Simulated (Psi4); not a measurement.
# BrF (bromine fluoride) at B3LYP/6-31G(d) (spherical functions, sweep point 3)

Aim: the energy change on altering one bond length of BrF (bromine fluoride) at B3LYP/6-31G* (spherical functions, sweep point 3), from 2 runs. 

The results are computed with Psi4 1.11.

## Step 1: The structure to begin with

BrF has 2 atoms, charge 0, and is taken as a singlet. As SMILES, `FBr`. Geometry: relaxed at PBE0-D4/def2-TZVP.

Bond lengths: F1–Br2 1.754 Å.

## Step 2: The energy at B3LYP/6-31G(d) (spherical functions, sweep point 3)

Input file calc.dat:

```
memory 1600 MB

molecule {
  F      0.000000     0.000000     0.023210
  Br     0.000000     0.000000     1.776730
  symmetry c1
}

set {
  basis                6-31G*
  puream               true
  scf_type             pk
  dft_radial_points    99
  dft_spherical_points 590
}

e = energy("b3lyp")
```

On the command line:

```
$ psi4 -n 1 calc.dat calc.out
```

calc.out:

```text
[...]
  Running in c1 symmetry.
[...]
  Nuclear repulsion =   95.060690132447888
[...]
  Multiplicity = 1
[...]
  Nalpha       = 22
  Nbeta        = 22
[...]
    Number of basis functions: 46
[...]
   @RKS iter   1: -2673.39458989972263   -1.39598e+00   3.06827e-02 ADIIS/DIIS
[...]
   @RKS iter   8: -2673.63863963925905   -3.41197e-09   1.43060e-07 DIIS
[...]
    Orbital Energies [Eh]
    ---------------------
    Doubly Occupied:
       1A   -482.886172     2A    -62.579146     3A    -56.400957
       4A    -56.393972     5A    -56.393972     6A    -24.719169
       7A     -8.775034     8A     -6.611730     9A     -6.588310
      10A     -6.588310    11A     -2.704115    12A     -2.697498
      13A     -2.697498    14A     -2.679076    15A     -2.679076
      16A     -1.199665    17A     -0.792044    18A     -0.499337
      19A     -0.450237    20A     -0.450237    21A     -0.304773
      22A     -0.304773
[...]
  @RKS Final Energy: -2673.63863963925905
   => Energetics <=
    Nuclear Repulsion Energy =             95.0606901324478883
    One-Electron Energy =               -3909.0559966712562527
    Two-Electron Energy =                1222.2247006807774596
    DFT Exchange-Correlation Energy =     -81.8680337812279362
    Empirical Dispersion Energy =           0.0000000000000000
    VV10 Nonlocal Energy =                  0.0000000000000000
    Total Energy =                      -2673.6386396392590541
[...]
 Multipole Moments:
 ------------------------------------------------------------------------------------
     Multipole            Electronic (a.u.)      Nuclear  (a.u.)        Total (a.u.)
 ------------------------------------------------------------------------------------
 L = 1.  Multiply by 2.5417464519 to convert [e a0] to [Debye]
 Dipole X            :          0.0000000            0.0000000            0.0000000
 Dipole Y            :         -0.0000000            0.0000000           -0.0000000
 Dipole Z            :          2.0586814           -1.5337389            0.5249425
 Magnitude           :                                                    0.5249425
[...]
```

Wall time 4.5 s (1 thread of Intel Xeon at 2.70GHz, shared host); peak memory 0.34 GiB.

## Step 3: The distorted shape

Input file brf.inp:

```
memory 1600 mb

molecule geom {
  0 1
  F      0.000000     0.000000    -0.853570
  Br     0.000000     0.000000     1.776730
  units angstrom
  symmetry c1
}

set globals {
  basis                6-31G*
  puream               true
  scf_type             pk
  dft_radial_points    99
  dft_spherical_points 590
}

energy_value, wavefunction = energy('b3lyp', return_wfn=True)
```

On the command line:

```
$ psi4 -i brf.inp -o brf.out -n 1
```

brf.out:

```text
[...]
  Running in c1 symmetry.
[...]
  Nuclear repulsion =   63.373311546610658
[...]
  Multiplicity = 1
[...]
  Nalpha       = 22
  Nbeta        = 22
[...]
    Number of basis functions: 46
[...]
   @RKS iter   1: -2673.24503458331219   -1.57938e+00   3.08687e-02 DIIS/ADIIS
[...]
   @RKS iter  10: -2673.54233881867185   -7.21911e-09   8.60009e-07 DIIS
[...]
    Orbital Energies [Eh]
    ---------------------
    Doubly Occupied:
       1A   -482.910928     2A    -62.603672     3A    -56.425692
       4A    -56.418510     5A    -56.418510     6A    -24.709723
       7A     -8.797796     8A     -6.634453     9A     -6.611093
      10A     -6.611093    11A     -2.726160    12A     -2.720175
      13A     -2.720175    14A     -2.701886    15A     -2.701886
      16A     -1.112936    17A     -0.815321    18A     -0.404126
      19A     -0.383710    20A     -0.383710    21A     -0.347593
      22A     -0.347593
[...]
  @RKS Final Energy: -2673.54233881867185
   => Energetics <=
    Nuclear Repulsion Energy =             63.3733115466106582
    One-Electron Energy =               -3845.3449444127400056
    Two-Electron Energy =                1190.1752997560936365
    DFT Exchange-Correlation Energy =     -81.7460057086357921
    Empirical Dispersion Energy =           0.0000000000000000
    VV10 Nonlocal Energy =                  0.0000000000000000
    Total Energy =                      -2673.5423388186713964
[...]
 Multipole Moments:
 ------------------------------------------------------------------------------------
     Multipole            Electronic (a.u.)      Nuclear  (a.u.)        Total (a.u.)
 ------------------------------------------------------------------------------------
 L = 1.  Multiply by 2.5417464519 to convert [e a0] to [Debye]
 Dipole X            :          0.0000000            0.0000000            0.0000000
 Dipole Y            :          0.0000000            0.0000000            0.0000000
 Dipole Z            :          3.2248663           -2.3006258            0.9242404
 Magnitude           :                                                    0.9242404
[...]
```

Run time: 5.1 s. Hardware: 1 thread of Intel Xeon at 2.70GHz, shared host; peak memory 0.33 GiB.

## Step 4: What came out

Level: B3LYP/6-31G* (spherical functions, sweep point 3).

| quantity | value |
| --- | --- |
| first shape: total energy | -2673.63864 Eh |
| first shape: dipole moment | 1.33 D |
| first shape: HOMO energy | -8.29 eV |
| first shape: LUMO energy | -3.29 eV |
| first shape: HOMO–LUMO gap | 5.00 eV |
| distorted shape: total energy | -2673.54234 Eh |
| distorted shape: dipole moment | 2.35 D |
| distorted shape: HOMO energy | -9.46 eV |
| distorted shape: LUMO energy | -7.58 eV |
| distorted shape: HOMO–LUMO gap | 1.87 eV |
| energy change with the F1–Br2 bond stretched from 1.754 to 2.630 Å | 2.620 eV |

**Reading.** One bond (distorted shape) is far stretched, which a spin-restricted single reference describes badly; a broken-symmetry solution may lie lower. With the F1–Br2 bond stretched from 1.754 to 2.630 Å the energy rises by 2.62 eV (60 kcal/mol). The first shape isn't relaxed at this level, so the change isn't measured from a minimum. A restricted reference can't describe the breaking bond well at this length.
